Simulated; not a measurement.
# RbAg2: what a guessed cell relaxes into

The task: take a trial cell of RbAg2 to zero force and stress.

Computed with an electronic-structure code (DFT PBE, scalar-relativistic, plane waves, PAW, unless a step's input says otherwise).

### 1 The system as given

The structure is orthorhombic, space group Cmmm (No. 65). Conventional cell: a = 5.242 Å, b = 10.001 Å, c = 3.367 Å, α = 90.00°, β = 90.00°, γ = 90.00°. Rb (site symmetry mmm) has 4 Ag at 2.82 Å in its first shell of neighbours. Ag (site symmetry 2/m) has 2 Ag at 2.62 Å and 2 Rb at 2.82 Å in its first shell of neighbours.

Structure file:

```
Rb Ag
1.0
     2.62096   -5.00040    0.00000
     2.62096    5.00040    0.00000
     0.00000    0.00000    3.36700
Rb Ag
1 2
Direct
  0.50000 0.50000 0.00000
  0.00000 0.50000 0.00000
  0.50000 0.00000 0.00000
```

Recipe of the guess: random cell by space group and Wyckoff sites (Cmmm, No. 65). Its size is a rough estimate.

### 2 A first look at the guess

Contents of input.yaml:

```yaml
crystal:
  lattice:
    - [2.62096041, -5.0003952, 0.0]
    - [2.62096041, 5.0003952, 0.0]
    - [0.0, 0.0, 3.36700405]
  atoms:
    - { symbol: Rb, position: [0.5, 0.5, 0.0] }
    - { symbol: Ag, position: [0.0, 0.5, 0.0] }
    - { symbol: Ag, position: [0.5, 0.0, 0.0] }
basis:
  ecutwfc: 420
kpoints:
  mp_grid: { grid: [4, 4, 6] }
hamiltonian:
  xc: pbe
scf:
  occupations: { method: gaussian, width: 0.1 }
  lower_state_search: "off"
output:
  forces: true
  stress: true
  eigenvalues: true
```

The run is started by

```sh
> dft run input.yaml --threads 1 --pin off --max-ram 2560MiB --backend cpu --events-out ev --progress --plain --runs-dir out
```

The program printed, cut to the lines that bear on the results:

```text
[...]
SCF converged after 6 iterations
Free energy (F): -18446.274438 eV
[...]
E sigma→0 (E₀):  -18446.272399 eV
Entropy (-TS):   -0.004079 eV (-1.360 meV/atom)
Fermi energy:    9.088567 eV
[...]
--- Forces (eV/Å), atoms counted from 1 ---
  atom   1  Rb     0.00000000     0.00000000     0.00000000
  atom   2  Ag     0.00000000     0.00000000     0.00000000
  atom   3  Ag     0.00000000    -0.00000000     0.00000000
[...]
--- Stress (GPa, compression-positive) ---
        8.443735       0.000000       0.000000
        0.000000      17.635486       0.000000
        0.000000       0.000000      -2.398684
  P = ⅓ Tr σ = 7.8935 GPa (78.935 kbar)
--- Band table (eV; the first three rows and the last of 28) ---
[...]
```

Run time: 1.6 s. Hardware: 1 thread of Intel Xeon 6985P-C at 2.30GHz (Granite Rapids), shared host; peak memory 0.41 GiB.

The probe gives pressure 7.9 GPa, largest force 0.00 eV/Å, gap on this mesh none (metal). A guess like this is first relaxed loosely on the coarse mesh.

### 3 A loose first relaxation

input.yaml, as its differences from that of step 2:

```diff
@@ -22 +22,6 @@
   eigenvalues: true
+relax:
+  adjacent_minimum: "off"
+  f_tol: 0.04
+  max_steps: 70
+  cell: { stress_tol: 0.4 }
```

The run is started by

```sh
> dft run input.yaml --threads 1 --pin off --max-ram 2560MiB --backend cpu --events-out ev --progress --plain --runs-dir out
```

The program printed:

```text
Warning: RAYON_NUM_THREADS=1 ignored (pool sized by the plan → 1); use --threads N
Engine: dft, x86_64-unknown-linux-gnu
Pseudopotentials: kind: paw
Pseudopotential: Rb, paw, valence charge 9, recommended cutoff 420 eV (normal), Rb.paw
Pseudopotential: Ag, paw, valence charge 19, recommended cutoff 420 eV (normal), Ag.paw
Functional definition: PBE
  parameter kappa = 0.804
  parameter beta = 0.06672455060314922
  exchange = pbe_x(kappa = kappa, mu = beta*pi^2/3)
  correlation = pbe_c(beta = beta)
Crystal: 3 atoms, lattice volume = 88.255 Å³
Basis set: ecut = 420 eV, 1731 PW (Γ), exchange–correlation on 80×80×48 points (8 copies of the dense FFT grid, shifted against one another)
Bands: 29, of which v1, the nominal top of the filled ones, is band 24 counted from 1 (23 counted from 0)
Symmetry: 8 space group operations
Space group: Cmmm (ITA 65), of the structure as read, at distance tolerance 4.5e-5 Å
k-points: 28 of 96
Non-local potential: Rb, projectors of the file, l = 0: 3, l = 1: 2, l = 2: 2
Non-local potential: Ag, projectors of the file, l = 0: 3, l = 1: 2, l = 2: 2, l = 3: 1
PAW form: soft (Blöchl's): semilocal exchange-correlation on the pseudo side does not see the compensation charge
PAW one-centre angular grid: Rb, 110 points (default); XC on 64 Gauss nodes
PAW one-centre angular grid: Ag, 590 points (default); XC on 64 Gauss nodes
Initial density: superposition of atomic densities (neutral atoms: chi_scale 0, normalization atom), corrected by the library's trained network
Initial wavefunctions: pseudopotential atomic-orbital guess
Functional: x = pbe(κ = 0.804, μ = 0.2195149727645171), c = pbe(β = 0.06672455060314922)
SCF iter   1: F=—  HF=-18446.271134 eV  |F-HF|=—  |Δ(HF+E_count)|=         —  Δρ=2.06e-3  dr2=3.76e-3  ethr=1.77e-3  ⟨swp⟩=6.2  Hψ=3623  notcnv=0
preconditioner: auto → LDOS  [metal: Δε(μ)=0.071 eV  Ē_g=9.385 eV  σ=0.100 eV  W_gap=0.35  n_scr=26 (ndim 8)  ℏωp=21.3 eV  f_vac=0.155  D(μ)=0.79/eV (n_scr^D=2)  β→1.0]
SCF iter   2: F=—  HF=-18446.274458 eV  |F-HF|=—  |Δ(HF+E_count)|=   3.32e-3  Δρ=7.34e-4  dr2=2.86e-4  ethr=7.99e-6  ⟨swp⟩=2.7  Hψ=1784  notcnv=0  defer=7
SCF iter   3: F=—  HF=-18446.274582 eV  |F-HF|=—  |Δ(HF+E_count)|=   1.24e-4  Δρ=6.28e-4  dr2=3.25e-4  ethr=6.09e-7  ⟨swp⟩=2.0  Hψ=1447  notcnv=0  defer=7
SCF iter   4: F=—  HF=-18446.274511 eV  |F-HF|=—  |Δ(HF+E_count)|=   7.12e-5  Δρ=2.05e-4  dr2=2.97e-5  ethr=6.09e-7  ⟨swp⟩=2.0  Hψ=1377  notcnv=0  defer=7
SCF iter   5: F=—  HF=-18446.274439 eV  |F-HF|=—  |Δ(HF+E_count)|=   7.19e-5  Δρ=3.65e-5  dr2=9.65e-7  ethr=6.32e-8  ⟨swp⟩=2.0  Hψ=1154  notcnv=0  defer=7
SCF iter   6: F=-18446.274438 eV  HF=-18446.274438 eV  |F-HF|=2.55e-8  |Δ(HF+E_count)|=   1.83e-7  Δρ=7.22e-6  dr2=3.73e-8  ethr=2.13e-10  ⟨swp⟩=8.0  Hψ=4109  notcnv=0
SCF 1 converged in 6 iterations: F = -18446.274438 eV  dr2 = 3.73e-8
relax step   1: F+E_penalty+E_count = -18446.27443842 eV  Δ(F+E_penalty+E_count) = +0.000e0 eV  max|allowed force component| = 3.366e-29 eV/Å  Δτ_max = 0.0000 Å  P = +7.894 GPa  Ω = 88.255 Å³  (6 SCF iters, dr2 threshold 1.00e-7 eV, accepted)
Crystal: 3 atoms, lattice volume = 93.679 Å³
Basis set: ecut = 420 eV, 1843 PW (Γ), exchange–correlation on 80×80×48 points (8 copies of the dense FFT grid, shifted against one another)
Initial density: handed on by an earlier stage of this run
Initial wavefunctions: those handed on with the density
iter 1 solved again at ethr=2.50e-5 eV; its pass at ethr=3.10e-3 eV (dr2=1.17e-2 eV) is discarded
SCF iter   1: F=—  HF=-18446.745936 eV  |F-HF|=—  |Δ(HF+E_count)|=         —  Δρ=3.18e-3  dr2=1.23e-2  ethr=2.50e-5  ⟨swp⟩=2.1  Hψ=4442  notcnv=0
preconditioner: auto → LDOS  [metal: Δε(μ)=0.063 eV  Ē_g=9.189 eV  σ=0.100 eV  W_gap=0.34  n_scr=28 (ndim 8)  ℏωp=20.7 eV  f_vac=0.167  D(μ)=1.45/eV (n_scr^D=6)  β→1.0]
SCF iter   2: F=—  HF=-18446.747534 eV  |F-HF|=—  |Δ(HF+E_count)|=   1.60e-3  Δρ=4.51e-3  dr2=1.69e-2  ethr=2.50e-5  ⟨swp⟩=2.1  Hψ=1483  notcnv=0
SCF iter   3: F=—  HF=-18446.743226 eV  |F-HF|=—  |Δ(HF+E_count)|=   4.31e-3  Δρ=3.95e-4  dr2=1.21e-4  ethr=2.50e-5  ⟨swp⟩=2.2  Hψ=1223  notcnv=0
SCF iter   4: F=—  HF=-18446.743240 eV  |F-HF|=—  |Δ(HF+E_count)|=   1.43e-5  Δρ=1.21e-4  dr2=1.89e-5  ethr=2.58e-7  ⟨swp⟩=2.3  Hψ=1391  notcnv=0
SCF iter   5: F=—  HF=-18446.743251 eV  |F-HF|=—  |Δ(HF+E_count)|=   1.10e-5  Δρ=3.19e-5  dr2=1.11e-6  ethr=4.02e-8  ⟨swp⟩=2.0  Hψ=1215  notcnv=0
SCF iter   6: F=-18446.743251 eV  HF=-18446.743251 eV  |F-HF|=1.80e-8  |Δ(HF+E_count)|=   9.85e-8  Δρ=6.03e-6  dr2=3.79e-8  ethr=6.38e-10  ⟨swp⟩=8.0  Hψ=3713  notcnv=0
SCF 2 converged in 6 iterations: F = -18446.743251 eV  dr2 = 3.79e-8
relax step   2: F+E_penalty+E_count = -18446.74325126 eV  Δ(F+E_penalty+E_count) = -4.688e-1 eV  max|allowed force component| = 8.415e-29 eV/Å  Δτ_max = 0.0000 Å  P = +4.458 GPa  Ω = 93.679 Å³  energy of the carried Pulay correction = -9.796e-4 eV  (6 SCF iters, dr2 threshold 3.00e-7 eV, accepted)
Crystal: 3 atoms, lattice volume = 97.504 Å³
Basis set: ecut = 420 eV, 1905 PW (Γ), exchange–correlation on 80×80×48 points (8 copies of the dense FFT grid, shifted against one another)
iter 1 solved again at ethr=9.99e-6 eV; its pass at ethr=3.10e-3 eV (dr2=4.69e-3 eV) is discarded
SCF iter   1: F=—  HF=-18447.048216 eV  |F-HF|=—  |Δ(HF+E_count)|=         —  Δρ=2.13e-3  dr2=4.65e-3  ethr=9.99e-6  ⟨swp⟩=2.8  Hψ=4682  notcnv=0
preconditioner: auto → LDOS  [metal: Δε(μ)=0.069 eV  Ē_g=8.990 eV  σ=0.100 eV  W_gap=0.36  n_scr=28 (ndim 8)  ℏωp=20.3 eV  f_vac=0.176  D(μ)=0.79/eV (n_scr^D=2)  β→1.0]
SCF iter   2: F=—  HF=-18447.049647 eV  |F-HF|=—  |Δ(HF+E_count)|=   1.43e-3  Δρ=3.07e-3  dr2=8.89e-3  ethr=9.89e-6  ⟨swp⟩=2.0  Hψ=1470  notcnv=0
SCF iter   3: F=—  HF=-18447.047225 eV  |F-HF|=—  |Δ(HF+E_count)|=   2.42e-3  Δρ=2.08e-4  dr2=4.75e-5  ethr=9.89e-6  ⟨swp⟩=2.1  Hψ=1399  notcnv=0
SCF iter   4: F=—  HF=-18447.047175 eV  |F-HF|=—  |Δ(HF+E_count)|=   5.04e-5  Δρ=6.21e-5  dr2=7.87e-6  ethr=1.01e-7  ⟨swp⟩=2.2  Hψ=1389  notcnv=0
SCF iter   5: F=-18447.047179 eV  HF=-18447.047179 eV  |F-HF|=1.15e-7  |Δ(HF+E_count)|=   4.60e-6  Δρ=1.29e-5  dr2=2.63e-7  ethr=6.38e-10  ⟨swp⟩=5.8  Hψ=4195  notcnv=0
SCF 3 converged in 5 iterations: F = -18447.047179 eV  dr2 = 2.63e-7
relax step   3: F+E_penalty+E_count = -18447.04717946 eV  Δ(F+E_penalty+E_count) = -3.039e-1 eV  max|allowed force component| = 8.415e-30 eV/Å  Δτ_max = 0.0000 Å  P = +2.467 GPa  Ω = 97.504 Å³  energy of the carried Pulay correction = -1.629e-3 eV  (5 SCF iters, dr2 threshold 3.00e-7 eV, accepted)
[... from here on, the SCF cycles and remarks between the steps are left out ...]
relax step   4: F+E_penalty+E_count = -18447.23008179 eV  Δ(F+E_penalty+E_count) = -1.829e-1 eV  max|allowed force component| = 3.340e-29 eV/Å  Δτ_max = 0.0000 Å  P = +1.068 GPa  Ω = 100.177 Å³  energy of the carried Pulay correction = -2.061e-3 eV  (6 SCF iters, dr2 threshold 3.00e-7 eV, accepted)
relax step   5: F+E_penalty+E_count = -18447.33315834 eV  Δ(F+E_penalty+E_count) = -1.031e-1 eV  max|allowed force component| = 1.378e-28 eV/Å  Δτ_max = 0.0000 Å  P = -0.171 GPa  Ω = 101.068 Å³  energy of the carried Pulay correction = -2.193e-3 eV  (7 SCF iters, dr2 threshold 3.00e-7 eV, accepted)
relax step   6: F+E_penalty+E_count = -18447.34403534 eV  Δ(F+E_penalty+E_count) = -1.088e-2 eV  max|allowed force component| = 2.524e-29 eV/Å  Δτ_max = 0.0000 Å  P = +0.119 GPa  Ω = 98.163 Å³  energy of the carried Pulay correction = -1.736e-3 eV  (6 SCF iters, dr2 threshold 3.00e-7 eV, accepted)
relax step   7: F+E_penalty+E_count = -18447.35772163 eV  Δ(F+E_penalty+E_count) = -1.369e-2 eV  max|allowed force component| = 5.469e-29 eV/Å  Δτ_max = 0.0000 Å  P = -0.104 GPa  Ω = 99.609 Å³  energy of the carried Pulay correction = -1.962e-3 eV  (6 SCF iters, dr2 threshold 3.00e-7 eV, accepted)
relax step   8: F+E_penalty+E_count = -18447.35860754 eV  Δ(F+E_penalty+E_count) = -8.859e-4 eV  max|allowed force component| = 5.075e-29 eV/Å  Δτ_max = 0.0000 Å  P = +0.037 GPa  Ω = 98.954 Å³  energy of the carried Pulay correction = -1.858e-3 eV  (5 SCF iters, dr2 threshold 3.00e-7 eV, accepted)
relax step   9: F+E_penalty+E_count = -18447.39813577 eV  Δ(F+E_penalty+E_count) = -3.953e-2 eV  max|allowed force component| = 3.313e-29 eV/Å  Δτ_max = 0.0000 Å  P = +0.743 GPa  Ω = 98.954 Å³  stress off target by 1.92e0 GPa  SCF on the basis re-selected at this cell (its energy is not comparable with the rows above)  (7 SCF iters)
relax step  10: F+E_penalty+E_count = -18447.41706860 eV  Δ(F+E_penalty+E_count) = -1.893e-2 eV  max|allowed force component| = 6.732e-29 eV/Å  Δτ_max = 0.0000 Å  P = +0.319 GPa  Ω = 101.430 Å³  energy of the carried Pulay correction = -3.795e-4 eV  (6 SCF iters, dr2 threshold 3.00e-7 eV, accepted)
relax step  11: F+E_penalty+E_count = -18447.42275649 eV  Δ(F+E_penalty+E_count) = -5.688e-3 eV  max|allowed force component| = 1.683e-29 eV/Å  Δτ_max = 0.0000 Å  P = +0.022 GPa  Ω = 103.528 Å³  energy of the carried Pulay correction = -6.946e-4 eV  (6 SCF iters, dr2 threshold 3.00e-7 eV, accepted)
Basis set: ecut = 420 eV, 2007 PW (Γ), exchange–correlation on 96×96×48 points (8 copies of the dense FFT grid, shifted against one another)
iter 1 solved again at ethr=2.89e-7 eV; its pass at ethr=3.10e-3 eV (dr2=1.36e-4 eV) is discarded
SCF iter   1: F=—  HF=-18447.423137 eV  |F-HF|=—  |Δ(HF+E_count)|=         —  Δρ=1.04e-4  dr2=1.31e-6  ethr=2.89e-7  ⟨swp⟩=3.4  Hψ=5669  notcnv=0
preconditioner: auto → LDOS  [insulator: Δε(μ)=0.177 eV  Ē_g=8.724 eV  σ=0.100 eV  W_gap=0.55  n_scr=20 (ndim 8)  ℏωp=19.7 eV  f_vac=0.190  D(μ)=1.33/eV (n_scr^D=6)  ε∞_Penn≈6.1  β→1.0]
SCF iter   2: F=—  HF=-18447.423311 eV  |F-HF|=—  |Δ(HF+E_count)|=   1.74e-4  Δρ=3.54e-5  dr2=9.09e-7  ethr=2.80e-9  ⟨swp⟩=2.0  Hψ=1467  notcnv=0
SCF iter   3: F=—  HF=-18447.423311 eV  |F-HF|=—  |Δ(HF+E_count)|=   6.56e-7  Δρ=2.15e-5  dr2=4.25e-7  ethr=1.93e-9  ⟨swp⟩=2.0  Hψ=1462  notcnv=0
SCF iter   4: F=—  HF=-18447.423311 eV  |F-HF|=—  |Δ(HF+E_count)|=   3.47e-7  Δρ=8.04e-6  dr2=5.89e-8  ethr=9.04e-10  ⟨swp⟩=2.4  Hψ=1092  notcnv=0
SCF iter   5: F=—  HF=-18447.423311 eV  |F-HF|=—  |Δ(HF+E_count)|=   3.76e-8  Δρ=1.55e-6  dr2=2.13e-9  ethr=1.25e-10  ⟨swp⟩=2.0  Hψ=1094  notcnv=0
SCF iter   6: F=-18447.423311 eV  HF=-18447.423311 eV  |F-HF|=1.46e-11  |Δ(HF+E_count)|=   1.27e-9  Δρ=1.23e-7  dr2=2.36e-11  ethr=4.09e-12  ⟨swp⟩=5.2  Hψ=2864  notcnv=0
SCF 12 converged in 6 iterations: F = -18447.423311 eV  dr2 = 2.36e-11
relax step  12: F+E_penalty+E_count = -18447.42331120 eV  Δ(F+E_penalty+E_count) = -5.547e-4 eV  max|allowed force component| = 1.683e-29 eV/Å  Δτ_max = 0.0000 Å  P = +0.016 GPa  Ω = 103.528 Å³  stress off target by 3.03e-2 GPa  SCF on the basis re-selected at this cell (its energy is not comparable with the rows above)  (6 SCF iters)
basis re-selected at this cell: Δ(F+E_penalty+E_count) = -5.547e-4 eV, ΔP = -0.006 GPa vs the last step (what re-selecting the basis moved, of the pressure what is left beyond the Pulay correction that the steps carried, after the strain that the cell walked since its last selection, with what the two solves' SCF thresholds leave and, on support functions, any second-order correction that the steps lacked; it is no measure of the basis error at this ecutwfc). The dense FFT grid was sized anew with the basis: this SCF ran on 48×48×24 points, the steps before it on 45×45×24, so part of this shift can come from that change (see relax.cell in the input reference). This SCF's stress stands 3.03e-2 GPa from its target on what of the cell is left free (relax.cell.stress_tol is 4.00e-1 GPa) and its largest allowed force component is 1.68e-29 eV/Å (relax.f_tol is 4.00e-2 eV/Å): within both
SCF converged after 6 iterations
Free energy (F): -18447.423311 eV
Harris-Foulkes:  -18447.423311 eV  (|F-HF|=1.46e-11)
Internal energy: -18447.416655 eV  (E = F + TS)
E sigma→0 (E₀):  -18447.419983 eV
Entropy (-TS):   -0.006657 eV (-2.219 meV/atom)
Fermi energy:    7.493122 eV
--- Per-component energies (eV) ---
  E_band       = -906.256506
  E_kinetic    = 1247.308476
  E_local      = -8877.937629  (includes V_loc(G=0)·N_el)
  E_nonlocal   = 333.998234
  E_hartree    = 3928.671191
  E_xc         = -498.672539
  E_vxc        = -604.279693  (∫ρ·V_xc dr)
  E_paw        = -10423.315118  (= ΣΔE_a)
  E_vpaw       = -862.689041  (= ΣTr[D̂ρ^β])
  E_aug_tail   = 0.000620  (compensation charges beyond the density's cutoff)
  E_ewald      = -4157.469889
  E_smearing   = -0.006657  (= −TS)
  E_closure    = 0.000000  (closes the sum)
  Σ components = -18447.423311   (vs F -18447.423311, Δ=0.00e0)
--- Forces (eV/Å), atoms counted from 1 ---
  atom   1  Rb     0.00000000     0.00000000     0.00000000
  atom   2  Ag     0.00000000     0.00000000     0.00000000
  atom   3  Ag     0.00000000     0.00000000     0.00000000
  max |Σ_I F_I| component: 2.52e-29 eV/Å
--- Stress (GPa, compression-positive) ---
        0.030310       0.000000       0.000000
        0.000000       0.007217       0.000000
        0.000000       0.000000       0.010754
  P = ⅓ Tr σ = 0.0161 GPa (0.161 kbar)
--- Band table (eV; the first three rows and the last of 28) ---
  k-point 0: bands = ["-84.3044", "-84.2908", "-47.8912", "-47.8010", "-47.7950", "-47.7238", "-47.7095", "-47.7006", "-21.8867", "-5.9064", "-5.8571", "-4.5148", "1.7221", "2.3152", "2.4655", "2.8195", "3.2561", "3.3180", "3.7644", "3.7861", "3.9333", "4.0986", "4.4320", "8.1510", "8.5296", "8.5303", "9.2723", "10.0205", "11.5123"]
  k-point 1: bands = ["-84.3037", "-84.2900", "-47.8900", "-47.8000", "-47.7940", "-47.7368", "-47.7221", "-47.6997", "-21.7766", "-5.7943", "-5.7413", "-5.3659", "1.8020", "2.5235", "2.7946", "2.9709", "3.1738", "3.4719", "3.5253", "3.7307", "3.9164", "4.1150", "4.3147", "8.6802", "9.0621", "9.2232", "9.5343", "11.5125", "11.5474"]
  k-point 2: bands = ["-84.3021", "-84.2886", "-47.8876", "-47.7980", "-47.7918", "-47.7627", "-47.7472", "-47.6979", "-21.5436", "-6.7868", "-5.5573", "-5.4957", "1.9301", "2.4109", "2.6455", "2.9858", "3.3620", "3.3677", "3.6302", "4.0893", "4.1402", "4.5351", "5.0314", "9.6134", "10.3331", "10.4601", "10.6350", "10.7667", "11.3910"]
  k-point 27: bands = ["-84.3014", "-84.2878", "-47.8864", "-47.7970", "-47.7907", "-47.7756", "-47.7597", "-47.6970", "-21.4196", "-7.4102", "-5.4356", "-5.3869", "1.9971", "2.1839", "2.7729", "2.8083", "3.2016", "3.6595", "3.7899", "3.9809", "4.1566", "5.0187", "7.1951", "8.5666", "9.6660", "9.6661", "10.9570", "11.2233", "11.7931"]
--- Relaxed structure (10 steps of the walk, 10 accepted, 2 SCFs on fresh bases) ---
  F+E_penalty+E_count = -18447.42331120 eV   max|allowed force component| = 1.683e-29 eV/Å   (the final SCF, on the basis selected at the relaxed cell)
  cell:  # Å, volume = 103.5284 Å³
    - [2.7208510320007537, -6.318901152654674, 0.0]
    - [2.7208510320007537, 6.318901152654674, 0.0]
    - [0.0, 0.0, 3.0108086954798305]
  atoms:
    - { symbol: Rb, position: [0.5, 0.5, 0.0] }
    - { symbol: Ag, position: [0.0, 0.5, 0.0] }
    - { symbol: Ag, position: [0.5, 0.0, 0.0] }
```

It took 23 s on 1 thread of Intel Xeon 6985P-C at 2.30GHz (Granite Rapids), shared host; peak memory 0.45 GiB.

The steps of the relaxation:

| step | energy from step 1 (eV/cell) | largest force component (eV/Å) | pressure (GPa) | volume (Å³) |
| --- | --- | --- | --- | --- |
| 1 | 0.0000 | 0.0000 | 7.89 | 88.25 |
| 2 | -0.4688 | 0.0000 | 4.46 | 93.68 |
| 3 | -0.7727 | 0.0000 | 2.47 | 97.50 |
| 4 | -0.9556 | 0.0000 | 1.07 | 100.18 |
| 5 | -1.0587 | 0.0000 | -0.17 | 101.07 |
| 6 | -1.0696 | 0.0000 | 0.12 | 98.16 |
| 7 | -1.0833 | 0.0000 | -0.10 | 99.61 |
| 8 | -1.0842 | 0.0000 | 0.04 | 98.95 |
| 9 | -1.1237 | 0.0000 | 0.74 | 98.95 |
| 10 | -1.1426 | 0.0000 | 0.32 | 101.43 |
| 11 | -1.1483 | 0.0000 | 0.02 | 103.53 |
| 12 | -1.1489 | 0.0000 | 0.02 | 103.53 |

Step 1 is the start. Steps 9, 12 each repeat the geometry before them on a plane-wave basis chosen anew, so the energy can jump there without any move.

Lengths and angles in the start's conventional setting:

|  | before | after | change |
| --- | --- | --- | --- |
| a (Å) | 5.242 | 5.442 | +3.8 % |
| b (Å) | 10.001 | 12.638 | +26.4 % |
| c (Å) | 3.367 | 3.011 | -10.6 % |
| volume (Å³/atom) | 29.42 | 34.51 | +17.3 % |
| shortest distance (Å) | 2.621 | 2.721 | +3.8 % |
| space group (0.01 Å) | Cmmm | Cmmm | same |

The run keeps the 8 symmetry operations of the start, so it could not have lowered the symmetry.

(Part 1 of 2 ends here.)
